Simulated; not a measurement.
# ZnPd: which structure is lowest

2 trial structures of ZnPd are relaxed, then compared.

Computed with an electronic-structure code (DFT PBE, scalar-relativistic, plane waves, PAW, unless a step's input says otherwise).

## 1. Starting point

It takes space group F-43m (No. 216, cubic). The conventional cell has a = 4.911 Å, b = 4.911 Å, c = 4.911 Å, α = 90.00°, β = 90.00°, γ = 90.00°. Around Zn (site symmetry -43m) lie 4 Pd at 2.13 Å. Pd (site symmetry -43m) has 4 Zn at 2.13 Å as nearest neighbours.

Coordinates:

```cif
data_structure
_symmetry_space_group_name_H-M 'F-43m'
_symmetry_Int_Tables_number 216
_cell_length_a 4.9112
_cell_length_b 4.9112
_cell_length_c 4.9112
_cell_angle_alpha 90.000
_cell_angle_beta 90.000
_cell_angle_gamma 90.000
_cell_volume 118.46
loop_
_atom_site_label
_atom_site_type_symbol
_atom_site_symmetry_multiplicity
_atom_site_Wyckoff_symbol
_atom_site_fract_x
_atom_site_fract_y
_atom_site_fract_z
_atom_site_occupancy
Zn1 Zn 4 a 0.00000 0.00000 0.00000 1
Pd1 Pd 4 c 0.25000 0.25000 0.25000 1
```

This is candidate A: zinc blende type (F-43m, No. 216).

## 2. Quick check of gap, pressure and forces (candidate A)

File input.yaml:

```yaml
crystal:
  lattice:
    - [0.0, 2.4556185145, 2.4556185145]
    - [2.4556185145, 0.0, 2.4556185145]
    - [2.4556185145, 2.4556185145, 0.0]
  atoms:
    - { symbol: Zn, position: [0.0, 0.0, 0.0] }
    - { symbol: Pd, position: [0.75, 0.75, 0.75] }
basis:
  ecutwfc: 420
kpoints:
  mp_grid: { grid: [6, 6, 6] }
hamiltonian:
  xc: pbe
scf:
  occupations: { method: gaussian, width: 0.1 }
  lower_state_search: "off"
output:
  forces: true
  stress: true
  eigenvalues: true
```

Launch:

```
$ dft run input.yaml --threads 1 --pin off --max-ram 2560MiB --backend cpu --events-out ev --progress --plain --runs-dir out
```

Log, cut to the lines that bear on the results:

```text
Warning: RAYON_NUM_THREADS=1 ignored (pool sized by the plan → 1); use --threads N
[...]
Pseudopotentials: kind: paw
Pseudopotential: Zn, paw, valence charge 12, recommended cutoff 420 eV (normal), Zn.paw
Pseudopotential: Pd, paw, valence charge 18, recommended cutoff 420 eV (normal), Pd.paw
Functional definition: PBE
[...]
Crystal: 2 atoms, lattice volume = 29.615 Å³
Basis set: ecut = 420 eV, 561 PW (Γ), exchange–correlation on 48×48×48 points (8 copies of the dense FFT grid, shifted against one another)
Bands: 19, of which v1, the nominal top of the filled ones, is band 15 counted from 1 (14 counted from 0)
Symmetry: 24 space group operations
Space group: F-43m (ITA 216), of the structure as read, at distance tolerance 3.1e-5 Å
[...]
SCF converged after 7 iterations
Free energy (F): -10288.977905 eV
[...]
E sigma→0 (E₀):  -10288.975030 eV
Entropy (-TS):   -0.005749 eV (-2.875 meV/atom)
Fermi energy:    15.568368 eV
[...]
--- Forces (eV/Å), atoms counted from 1 ---
  atom   1  Zn    -0.00000000     0.00000000    -0.00000000
  atom   2  Pd     0.00000000    -0.00000000     0.00000000
[...]
--- Stress (GPa, compression-positive) ---
       69.676167      -0.000000       0.000000
       -0.000000      69.676167      -0.000000
        0.000000      -0.000000      69.676167
  P = ⅓ Tr σ = 69.6762 GPa (696.762 kbar)
--- Band table (eV; the first three rows and the last of 16) ---
  k-point 0: bands = ["-69.3880", "-35.2143", "-35.2143", "-35.2143", "6.7542", "7.6271", "7.6271", "7.7502", "7.7502", "7.7502", "11.4561", "11.4561", "11.4561", "13.1151", "13.1151", "27.3919", "27.7193", "27.7193", "27.7193"]
[...]
```

Run time: 1.1 s. Hardware: 1 thread of Arm Neoverse V1, shared host; peak memory 0.28 GiB.

Read-out: pressure 69.7 GPa, largest force 0.00 eV/Å, gap on this mesh none (metal). With stress or forces this large, a rough relaxation on a coarse mesh goes ahead of the careful one.

## 3. Coarse relaxation (candidate A)

input.yaml: that of step 2 with these lines changed.

```diff
@@ -21 +21,6 @@
   eigenvalues: true
+relax:
+  adjacent_minimum: "off"
+  f_tol: 0.04
+  max_steps: 70
+  cell: { stress_tol: 0.4 }
```

Launch:

```
$ dft run input.yaml --threads 1 --pin off --max-ram 2560MiB --backend cpu --events-out ev --progress --plain --runs-dir out
```

Log:

```text
Warning: RAYON_NUM_THREADS=1 ignored (pool sized by the plan → 1); use --threads N
Engine: dft, aarch64-unknown-linux-gnu
[... 4 set-up lines as earlier in the session ...]
  parameter kappa = 0.804
  parameter beta = 0.06672455060314922
  exchange = pbe_x(kappa = kappa, mu = beta*pi^2/3)
  correlation = pbe_c(beta = beta)
Crystal: 2 atoms, lattice volume = 29.615 Å³
Basis set: ecut = 420 eV, 561 PW (Γ), exchange–correlation on 48×48×48 points (8 copies of the dense FFT grid, shifted against one another)
Bands: 19, of which v1, the nominal top of the filled ones, is band 15 counted from 1 (14 counted from 0)
[... 2 set-up lines as earlier in the session ...]
k-points: 16 of 216 (time reversal used)
Non-local potential: Zn, projectors of the file, l = 0: 2, l = 1: 2, l = 2: 3, l = 3: 1
Non-local potential: Pd, projectors of the file, l = 0: 2, l = 1: 2, l = 2: 2, l = 3: 1
PAW form: soft (Blöchl's): semilocal exchange-correlation on the pseudo side does not see the compensation charge
PAW one-centre angular grid: Zn, 590 points (default); XC on 64 Gauss nodes
PAW one-centre angular grid: Pd, 590 points (default); XC on 64 Gauss nodes
Initial density: superposition of atomic densities (neutral atoms: chi_scale 0, normalization atom), corrected by the library's trained network
Initial wavefunctions: pseudopotential atomic-orbital guess
Functional: x = pbe(κ = 0.804, μ = 0.2195149727645171), c = pbe(β = 0.06672455060314922)
SCF iter   1: F=—  HF=-10288.979340 eV  |F-HF|=—  |Δ(HF+E_count)|=         —  Δρ=5.63e-3  dr2=9.54e-3  ethr=1.77e-3  ⟨swp⟩=5.6  Hψ=1484  notcnv=0
preconditioner: auto → none  [insulator: Δε(μ)=0.238 eV  Ē_g=11.986 eV  σ=0.100 eV  W_gap=0.66  n_scr=14 (ndim 8)  ℏωp=32.0 eV  f_vac=0.000  D(μ)=1.15/eV (n_scr^D=14)  ε∞_Penn≈8.1]
SCF iter   2: F=—  HF=-10288.978984 eV  |F-HF|=—  |Δ(HF+E_count)|=   3.56e-4  Δρ=4.16e-3  dr2=4.44e-3  ethr=3.18e-5  ⟨swp⟩=2.2  Hψ=614  notcnv=0
SCF iter   3: F=—  HF=-10288.977881 eV  |F-HF|=—  |Δ(HF+E_count)|=   1.10e-3  Δρ=1.14e-3  dr2=1.74e-4  ethr=1.48e-5  ⟨swp⟩=2.3  Hψ=443  notcnv=0
SCF iter   4: F=—  HF=-10288.977923 eV  |F-HF|=—  |Δ(HF+E_count)|=   4.17e-5  Δρ=6.19e-4  dr2=7.91e-5  ethr=5.79e-7  ⟨swp⟩=2.0  Hψ=481  notcnv=0
SCF iter   5: F=—  HF=-10288.977903 eV  |F-HF|=—  |Δ(HF+E_count)|=   2.00e-5  Δρ=1.01e-4  dr2=1.37e-6  ethr=2.64e-7  ⟨swp⟩=2.0  Hψ=479  notcnv=0
SCF iter   6: F=—  HF=-10288.977905 eV  |F-HF|=—  |Δ(HF+E_count)|=   1.68e-6  Δρ=3.77e-5  dr2=1.85e-7  ethr=4.56e-9  ⟨swp⟩=2.0  Hψ=466  notcnv=0
SCF iter   7: F=-10288.977905 eV  HF=-10288.977905 eV  |F-HF|=5.55e-9  |Δ(HF+E_count)|=   4.05e-8  Δρ=1.07e-5  dr2=1.46e-8  ethr=3.33e-10  ⟨swp⟩=4.7  Hψ=1183  notcnv=0
SCF 1 converged in 7 iterations: F = -10288.977905 eV  dr2 = 1.46e-8
relax step   1: F+E_penalty+E_count = -10288.97790483 eV  Δ(F+E_penalty+E_count) = +0.000e0 eV  max|allowed force component| = 3.238e-16 eV/Å  Δτ_max = 0.0000 Å  P = +69.676 GPa  Ω = 29.615 Å³  (7 SCF iters, dr2 threshold 1.00e-7 eV, accepted)
Crystal: 2 atoms, lattice volume = 34.161 Å³
Basis set: ecut = 420 eV, 645 PW (Γ), exchange–correlation on 48×48×48 points (8 copies of the dense FFT grid, shifted against one another)
Initial density: handed on by an earlier stage of this run
Initial wavefunctions: those handed on with the density
iter 1 solved again at ethr=2.85e-4 eV; its pass at ethr=3.10e-3 eV (dr2=8.56e-2 eV) is discarded
SCF iter   1: F=—  HF=-10290.381619 eV  |F-HF|=—  |Δ(HF+E_count)|=         —  Δρ=1.28e-2  dr2=8.67e-2  ethr=2.85e-4  ⟨swp⟩=1.6  Hψ=2118  notcnv=0
preconditioner: auto → none  [insulator: Δε(μ)=0.244 eV  Ē_g=10.907 eV  σ=0.100 eV  W_gap=0.66  n_scr=14 (ndim 8)  ℏωp=29.8 eV  f_vac=0.002  D(μ)=1.16/eV (n_scr^D=14)  ε∞_Penn≈8.5]
SCF iter   2: F=—  HF=-10290.362833 eV  |F-HF|=—  |Δ(HF+E_count)|=   1.88e-2  Δρ=5.56e-3  dr2=7.97e-3  ethr=2.85e-4  ⟨swp⟩=2.4  Hψ=485  notcnv=0
SCF iter   3: F=—  HF=-10290.361236 eV  |F-HF|=—  |Δ(HF+E_count)|=   1.60e-3  Δρ=2.15e-3  dr2=1.51e-3  ethr=2.66e-5  ⟨swp⟩=2.1  Hψ=532  notcnv=0
SCF iter   4: F=—  HF=-10290.360767 eV  |F-HF|=—  |Δ(HF+E_count)|=   4.69e-4  Δρ=4.20e-4  dr2=4.87e-5  ethr=5.04e-6  ⟨swp⟩=2.0  Hψ=480  notcnv=0
SCF iter   5: F=—  HF=-10290.360764 eV  |F-HF|=—  |Δ(HF+E_count)|=   3.01e-6  Δρ=1.23e-4  dr2=2.32e-6  ethr=1.62e-7  ⟨swp⟩=2.1  Hψ=516  notcnv=0
SCF iter   6: F=-10290.360765 eV  HF=-10290.360765 eV  |F-HF|=3.26e-9  |Δ(HF+E_count)|=   1.39e-6  Δρ=1.29e-5  dr2=3.03e-8  ethr=6.67e-10  ⟨swp⟩=7.3  Hψ=1625  notcnv=0
SCF 2 converged in 6 iterations: F = -10290.360765 eV  dr2 = 3.03e-8
relax step   2: F+E_penalty+E_count = -10290.36076522 eV  Δ(F+E_penalty+E_count) = -1.383e0 eV  max|allowed force component| = 1.943e-16 eV/Å  Δτ_max = 0.0000 Å  P = +32.309 GPa  Ω = 34.161 Å³  energy of the carried Pulay correction = -4.205e-3 eV  (6 SCF iters, dr2 threshold 2.00e-7 eV, accepted)
Crystal: 2 atoms, lattice volume = 39.169 Å³
Basis set: ecut = 420 eV, 749 PW (Γ), exchange–correlation on 48×48×48 points (8 copies of the dense FFT grid, shifted against one another)
iter 1 solved again at ethr=4.95e-4 eV; its pass at ethr=3.10e-3 eV (dr2=1.49e-1 eV) is discarded
SCF iter   1: F=—  HF=-10291.030436 eV  |F-HF|=—  |Δ(HF+E_count)|=         —  Δρ=1.53e-2  dr2=1.50e-1  ethr=4.95e-4  ⟨swp⟩=1.2  Hψ=2113  notcnv=0
preconditioner: auto → LDOS  [insulator: Δε(μ)=0.371 eV  Ē_g=10.056 eV  σ=0.100 eV  W_gap=0.73  n_scr=14 (ndim 8)  ℏωp=27.8 eV  f_vac=0.012  D(μ)=1.45/eV (n_scr^D=14)  ε∞_Penn≈8.7  β→1.0]
SCF iter   2: F=—  HF=-10290.999721 eV  |F-HF|=—  |Δ(HF+E_count)|=   3.07e-2  Δρ=9.81e-3  dr2=2.81e-2  ethr=4.95e-4  ⟨swp⟩=2.0  Hψ=468  notcnv=0
SCF iter   3: F=—  HF=-10290.998103 eV  |F-HF|=—  |Δ(HF+E_count)|=   1.62e-3  Δρ=4.28e-3  dr2=8.20e-3  ethr=9.37e-5  ⟨swp⟩=2.0  Hψ=674  notcnv=0
SCF iter   4: F=—  HF=-10290.996485 eV  |F-HF|=—  |Δ(HF+E_count)|=   1.62e-3  Δρ=1.92e-3  dr2=1.37e-3  ethr=2.73e-5  ⟨swp⟩=2.2  Hψ=468  notcnv=0
SCF iter   5: F=—  HF=-10290.996178 eV  |F-HF|=—  |Δ(HF+E_count)|=   3.07e-4  Δρ=2.94e-4  dr2=3.63e-5  ethr=4.56e-6  ⟨swp⟩=2.1  Hψ=486  notcnv=0
SCF iter   6: F=—  HF=-10290.996201 eV  |F-HF|=—  |Δ(HF+E_count)|=   2.30e-5  Δρ=6.17e-5  dr2=1.99e-6  ethr=1.21e-7  ⟨swp⟩=2.0  Hψ=517  notcnv=0
SCF iter   7: F=-10290.996203 eV  HF=-10290.996203 eV  |F-HF|=3.27e-8  |Δ(HF+E_count)|=   1.84e-6  Δρ=1.90e-5  dr2=1.45e-7  ethr=6.67e-10  ⟨swp⟩=4.5  Hψ=1571  notcnv=0
SCF 3 converged in 7 iterations: F = -10290.996203 eV  dr2 = 1.45e-7
relax step   3: F+E_penalty+E_count = -10290.99620334 eV  Δ(F+E_penalty+E_count) = -6.354e-1 eV  max|allowed force component| = 1.006e-16 eV/Å  Δτ_max = 0.0000 Å  P = +10.745 GPa  Ω = 39.169 Å³  energy of the carried Pulay correction = -8.201e-3 eV  (7 SCF iters, dr2 threshold 2.00e-7 eV, accepted)
[... 12 lines left out ...]
relax step   4: F+E_penalty+E_count = -10291.11489833 eV  Δ(F+E_penalty+E_count) = -1.187e-1 eV  max|allowed force component| = 4.684e-17 eV/Å  Δτ_max = 0.0000 Å  P = +1.822 GPa  Ω = 42.345 Å³  energy of the carried Pulay correction = -1.045e-2 eV  (7 SCF iters, dr2 threshold 2.00e-7 eV, accepted)
[... 10 lines left out ...]
relax step   5: F+E_penalty+E_count = -10291.11854157 eV  Δ(F+E_penalty+E_count) = -3.643e-3 eV  max|allowed force component| = 5.638e-17 eV/Å  Δτ_max = 0.0000 Å  P = -0.114 GPa  Ω = 43.134 Å³  energy of the carried Pulay correction = -1.098e-2 eV  (6 SCF iters, dr2 threshold 2.00e-7 eV, accepted)
[... 13 lines left out ...]
relax step   6: F+E_penalty+E_count = -10291.19631394 eV  Δ(F+E_penalty+E_count) = -7.777e-2 eV  max|allowed force component| = 6.072e-17 eV/Å  Δτ_max = 0.0000 Å  P = +3.177 GPa  Ω = 43.134 Å³  stress off target by 3.18e0 GPa  SCF on the basis re-selected at this cell (its energy is not comparable with the rows above)  (8 SCF iters)
[... 12 lines left out ...]
relax step   7: F+E_penalty+E_count = -10291.21349508 eV  Δ(F+E_penalty+E_count) = -1.718e-2 eV  max|allowed force component| = 3.773e-17 eV/Å  Δτ_max = 0.0000 Å  P = +1.189 GPa  Ω = 44.464 Å³  energy of the carried Pulay correction = -6.961e-4 eV  (6 SCF iters, dr2 threshold 2.00e-7 eV, accepted)
[... 10 lines left out ...]
relax step   8: F+E_penalty+E_count = -10291.21633520 eV  Δ(F+E_penalty+E_count) = -2.840e-3 eV  max|allowed force component| = 3.981e-17 eV/Å  Δτ_max = 0.0000 Å  P = +0.113 GPa  Ω = 45.299 Å³  energy of the carried Pulay correction = -1.195e-3 eV  (6 SCF iters, dr2 threshold 2.00e-7 eV, accepted)
iter 1 solved again at ethr=7.75e-8 eV; its pass at ethr=3.10e-3 eV (dr2=2.33e-5 eV) is discarded
SCF iter   1: F=—  HF=-10291.215599 eV  |F-HF|=—  |Δ(HF+E_count)|=         —  Δρ=4.48e-4  dr2=3.19e-6  ethr=7.75e-8  ⟨swp⟩=3.0  Hψ=2181  notcnv=0
preconditioner: auto → LDOS  [insulator: Δε(μ)=0.440 eV  Ē_g=9.245 eV  σ=0.100 eV  W_gap=0.84  n_scr=14 (ndim 8)  ℏωp=25.9 eV  f_vac=0.056  D(μ)=1.67/eV (n_scr^D=14)  ε∞_Penn≈8.8  β→1.0]
SCF iter   2: F=—  HF=-10291.217234 eV  |F-HF|=—  |Δ(HF+E_count)|=   1.63e-3  Δρ=1.12e-4  dr2=3.32e-6  ethr=1.06e-8  ⟨swp⟩=2.0  Hψ=483  notcnv=0
SCF iter   3: F=—  HF=-10291.217230 eV  |F-HF|=—  |Δ(HF+E_count)|=   3.98e-6  Δρ=9.56e-5  dr2=2.22e-6  ethr=1.06e-8  ⟨swp⟩=2.0  Hψ=480  notcnv=0
SCF iter   4: F=—  HF=-10291.217232 eV  |F-HF|=—  |Δ(HF+E_count)|=   1.94e-6  Δρ=3.79e-5  dr2=3.61e-7  ethr=7.41e-9  ⟨swp⟩=2.0  Hψ=384  notcnv=0
SCF iter   5: F=—  HF=-10291.217232 eV  |F-HF|=—  |Δ(HF+E_count)|=   1.27e-7  Δρ=9.33e-6  dr2=2.50e-8  ethr=1.20e-9  ⟨swp⟩=2.0  Hψ=384  notcnv=0
SCF iter   6: F=-10291.217232 eV  HF=-10291.217232 eV  |F-HF|=9.86e-10  |Δ(HF+E_count)|=   5.90e-9  Δρ=1.09e-6  dr2=2.70e-10  ethr=4.27e-12  ⟨swp⟩=3.4  Hψ=1269  notcnv=0
SCF 9 converged in 6 iterations: F = -10291.217232 eV  dr2 = 2.70e-10
relax step   9: F+E_penalty+E_count = -10291.21723198 eV  Δ(F+E_penalty+E_count) = -8.968e-4 eV  max|allowed force component| = 4.095e-17 eV/Å  Δτ_max = 0.0000 Å  P = +0.074 GPa  Ω = 45.299 Å³  stress off target by 7.42e-2 GPa  SCF on the basis re-selected at this cell (its energy is not comparable with the rows above)  (6 SCF iters)
basis re-selected at this cell: Δ(F+E_penalty+E_count) = -8.968e-4 eV, ΔP = -0.038 GPa vs the last step (what re-selecting the basis moved, of the pressure what is left beyond the Pulay correction that the steps carried, after the strain that the cell walked since its last selection, with what the two solves' SCF thresholds leave and, on support functions, any second-order correction that the steps lacked; it is no measure of the basis error at this ecutwfc). This SCF's stress stands 7.42e-2 GPa from its target on what of the cell is left free (relax.cell.stress_tol is 4.00e-1 GPa) and its largest allowed force component is 4.09e-17 eV/Å (relax.f_tol is 4.00e-2 eV/Å): within both
SCF converged after 6 iterations
Free energy (F): -10291.217232 eV
Harris-Foulkes:  -10291.217232 eV  (|F-HF|=9.86e-10)
Internal energy: -10291.208857 eV  (E = F + TS)
E sigma→0 (E₀):  -10291.213045 eV
Entropy (-TS):   -0.008375 eV (-4.187 meV/atom)
Fermi energy:    8.423043 eV
--- Per-component energies (eV) ---
  E_band       = -308.296720
  E_kinetic    = 646.369509
  E_local      = -4631.905197  (includes V_loc(G=0)·N_el)
  E_nonlocal   = 830.419211
  E_hartree    = 1916.968958
  E_xc         = -304.560661
  E_vxc        = -261.526290  (∫ρ·V_xc dr)
  E_paw        = -5577.620344  (= ΣΔE_a)
  E_vpaw       = -725.592356  (= ΣTr[D̂ρ^β])
  E_aug_tail   = -0.000117  (compensation charges beyond the density's cutoff)
  E_ewald      = -3170.880217
  E_smearing   = -0.008375  (= −TS)
  E_closure    = -0.000000  (closes the sum)
  Σ components = -10291.217232   (vs F -10291.217232, Δ=0.00e0)
--- Forces (eV/Å), atoms counted from 1 ---
  atom   1  Zn    -0.00000000     0.00000000     0.00000000
  atom   2  Pd     0.00000000    -0.00000000    -0.00000000
  max |Σ_I F_I| component: 7.08e-17 eV/Å
--- Stress (GPa, compression-positive) ---
        0.074232       0.000000       0.000000
        0.000000       0.074232       0.000000
        0.000000      -0.000000       0.074232
  P = ⅓ Tr σ = 0.0742 GPa (0.742 kbar)
--- Band table (eV; the first three rows and the last of 16) ---
  k-point 0: bands = ["-75.4159", "-41.1856", "-41.1856", "-41.1856", "1.7979", "1.7979", "1.7979", "1.8342", "1.8342", "2.1078", "5.7782", "5.7782", "5.7782", "6.6099", "6.6099", "17.5334", "17.5334", "17.5334", "17.5901"]
  k-point 1: bands = ["-75.4159", "-41.1866", "-41.1858", "-41.1858", "1.7729", "1.7729", "1.7850", "1.8694", "1.8694", "2.4887", "5.7224", "5.8529", "5.8529", "6.5893", "6.5893", "13.8668", "16.3194", "16.3194", "17.7013"]
  k-point 2: bands = ["-75.4158", "-41.1885", "-41.1861", "-41.1861", "1.7600", "1.7744", "1.7744", "1.8880", "1.8880", "3.3974", "5.8778", "5.9504", "5.9504", "6.6219", "6.6219", "10.2363", "15.1986", "15.1986", "17.4473"]
  k-point 15: bands = ["-75.4157", "-41.1889", "-41.1876", "-41.1870", "1.6955", "1.7380", "1.8062", "1.8875", "1.9632", "4.4557", "5.5653", "6.3696", "6.4044", "6.7343", "8.4988", "8.7952", "10.5207", "11.0153", "17.8653"]
--- Relaxed structure (7 steps of the walk, 7 accepted, 2 SCFs on fresh bases) ---
  F+E_penalty+E_count = -10291.21723198 eV   max|allowed force component| = 4.095e-17 eV/Å   (the final SCF, on the basis selected at the relaxed cell)
  cell:  # Å, volume = 45.2991 Å³
    - [3.0664612187110766e-33, 2.8293486192652244, 2.8293486192652244]
    - [2.8293486192652244, -1.99194396640605e-34, 2.8293486192652244]
    - [2.8293486192652244, 2.8293486192652244, 2.068245223934014e-33]
  atoms:
    - { symbol: Zn, position: [-1.3071587551940922e-35, 1.7646643195120286e-34, 8.496531908761617e-35] }
    - { symbol: Pd, position: [0.7500000000000001, 0.7500000000000001, 0.7500000000000001] }
```

Run time: 14 s. Hardware: 1 thread of Arm Neoverse V1, shared host; peak memory 0.31 GiB.

Relaxation path:

```csv
step,energy from step 1 (eV/cell),largest force component (eV/Å),pressure (GPa),volume (Å³)
1,0.0000,0.0000,69.68,29.62
2,-1.3829,0.0000,32.31,34.16
3,-2.0183,0.0000,10.75,39.17
4,-2.1370,0.0000,1.82,42.35
5,-2.1406,0.0000,-0.11,43.13
6,-2.2184,0.0000,3.18,43.13
7,-2.2356,0.0000,1.19,44.46
8,-2.2384,0.0000,0.11,45.30
9,-2.2393,0.0000,0.07,45.30
```

Step 1 is the start. Steps 6, 9 each repeat the geometry before them on a plane-wave basis chosen anew, so the energy can jump there without any move.

Lengths and angles in the start's conventional setting:

|  | before | after | change |
| --- | --- | --- | --- |
| a (Å) | 4.911 | 5.659 | +15.2 % |
| b (Å) | 4.911 | 5.659 | +15.2 % |
| c (Å) | 4.911 | 5.659 | +15.2 % |
| volume (Å³/atom) | 14.81 | 22.65 | +53.0 % |
| shortest distance (Å) | 2.127 | 2.450 | +15.2 % |
| space group (0.01 Å) | F-43m | F-43m | same |

The run keeps the 24 symmetry operations of the start, so it could not have lowered the symmetry.

## 4. The relaxation (candidate A)

File input.yaml:

```yaml
crystal:
  lattice:
    - [0.0, 2.8293486193, 2.8293486193]
    - [2.8293486193, 0.0, 2.8293486193]
    - [2.8293486193, 2.8293486193, 0.0]
  atoms:
    - { symbol: Zn, position: [0.0, 0.0, 0.0] }
    - { symbol: Pd, position: [0.25, 0.25, 0.25] }
basis:
  ecutwfc: 420
kpoints:
  mp_grid: { grid: [18, 18, 18] }
hamiltonian:
  xc: pbe
scf:
  occupations: { method: gaussian, width: 0.1 }
output:
  forces: true
  stress: true
  eigenvalues: true
relax:
  adjacent_minimum: "off"
  f_tol: 0.01
  max_steps: 80
  cell: { stress_tol: 0.05 }
```

Launch:

```
$ dft run input.yaml --threads 1 --pin off --max-ram 2560MiB --backend cpu --events-out ev --progress --plain --runs-dir out
```

Log, cut to the lines that bear on the results:

```text
Warning: RAYON_NUM_THREADS=1 ignored (pool sized by the plan → 1); use --threads N
[...]
[... 4 set-up lines as earlier in the session ...]
[...]
Crystal: 2 atoms, lattice volume = 45.299 Å³
[...]
  F+E_penalty+E_count = -10291.23699196 eV   max|allowed force component| = 5.204e-17 eV/Å   (the final SCF, on the basis selected at the relaxed cell)
  cell:  # Å, volume = 45.2237 Å³
    - [-5.859677837829928e-34, 2.8277775042868254, 2.8277775042868254]
    - [2.8277775042868254, -6.878752244409046e-34, 2.8277775042868254]
    - [2.8277775042868254, 2.8277775042868254, -9.171669659212062e-34]
  atoms:
    - { symbol: Zn, position: [8.50871615488534e-36, -5.956101308419739e-35, -2.836238718295113e-36] }
    - { symbol: Pd, position: [0.25, 0.25, 0.25] }
```

It took 54 s on 1 thread of Arm Neoverse V1, shared host; peak memory 0.47 GiB.

Step by step:

```csv
step,E - E(step 1) (eV/cell),largest force component (eV/Å),pressure (GPa),volume (Å³)
1,0.0000,0.0000,-0.14,45.30
2,-0.0001,0.0000,-0.05,45.22
3,0.0000,0.0000,-0.05,45.22
```

Step 1 is the start. Step 3 repeats the geometry before it on a plane-wave basis chosen anew for that cell, so its energy need not be comparable with the rows above.

Lengths and angles in the start's conventional setting:

|  | before | after | change |
| --- | --- | --- | --- |
| a (Å) | 5.659 | 5.656 | -0.1 % |
| b (Å) | 5.659 | 5.656 | -0.1 % |
| c (Å) | 5.659 | 5.656 | -0.1 % |
| volume (Å³/atom) | 22.65 | 22.61 | -0.2 % |
| shortest distance (Å) | 2.450 | 2.449 | -0.1 % |
| space group (0.01 Å) | F-43m | F-43m | same |

Forces and stress were held to the start's 24 operations: a distortion of lower symmetry was not tested.

## 5. A further run, with the input changed

File input.yaml:

```yaml
crystal:
  lattice:
    - [0.0, 2.8277775043, 2.8277775043]
    - [2.8277775043, 0.0, 2.8277775043]
    - [2.8277775043, 2.8277775043, 0.0]
  atoms:
    - { symbol: Zn, position: [0.0, 0.0, 0.0] }
    - { symbol: Pd, position: [0.25, 0.25, 0.25] }
basis:
  ecutwfc: 420
kpoints:
  mp_grid: { grid: [18, 18, 18] }
hamiltonian:
  xc: pbe
scf:
  occupations: { method: gaussian, width: 0.1 }
  convergence: { dr2_threshold: 1.0e-14 }
  max_iter: 60
output:
  forces: true
  eigenvalues: true
  stress: true
```

Launch:

```
$ dft run input.yaml --threads 1 --pin off --max-ram 2560MiB --backend cpu --events-out ev --progress --plain --runs-dir out
```

Log, cut to the lines that bear on the results:

```text
Warning: RAYON_NUM_THREADS=1 ignored (pool sized by the plan → 1); use --threads N
[...]
[... 4 set-up lines as earlier in the session ...]
[...]
Crystal: 2 atoms, lattice volume = 45.224 Å³
[...]
  atom   2  Pd    -0.00000000     0.00000000    -0.00000000
[...]
--- Stress (GPa, compression-positive) ---
       -0.047706       0.000000       0.000000
        0.000000      -0.047706      -0.000000
        0.000000      -0.000000      -0.047706
  P = ⅓ Tr σ = -0.0477 GPa (-0.477 kbar)
--- Band table (eV; the first three rows and the last of 195) ---
  k-point 0: bands = ["-75.3971", "-41.1677", "-41.1677", "-41.1677", "1.8078", "1.8078", "1.8078", "1.8444", "1.8444", "2.1178", "5.7925", "5.7925", "5.7925", "6.6276", "6.6276", "17.5645", "17.5645", "17.5645", "17.6148"]
[...]
```

It took 24 s on 1 thread of Arm Neoverse V1, shared host; peak memory 0.44 GiB.

(Continued in part 2 of 3.)
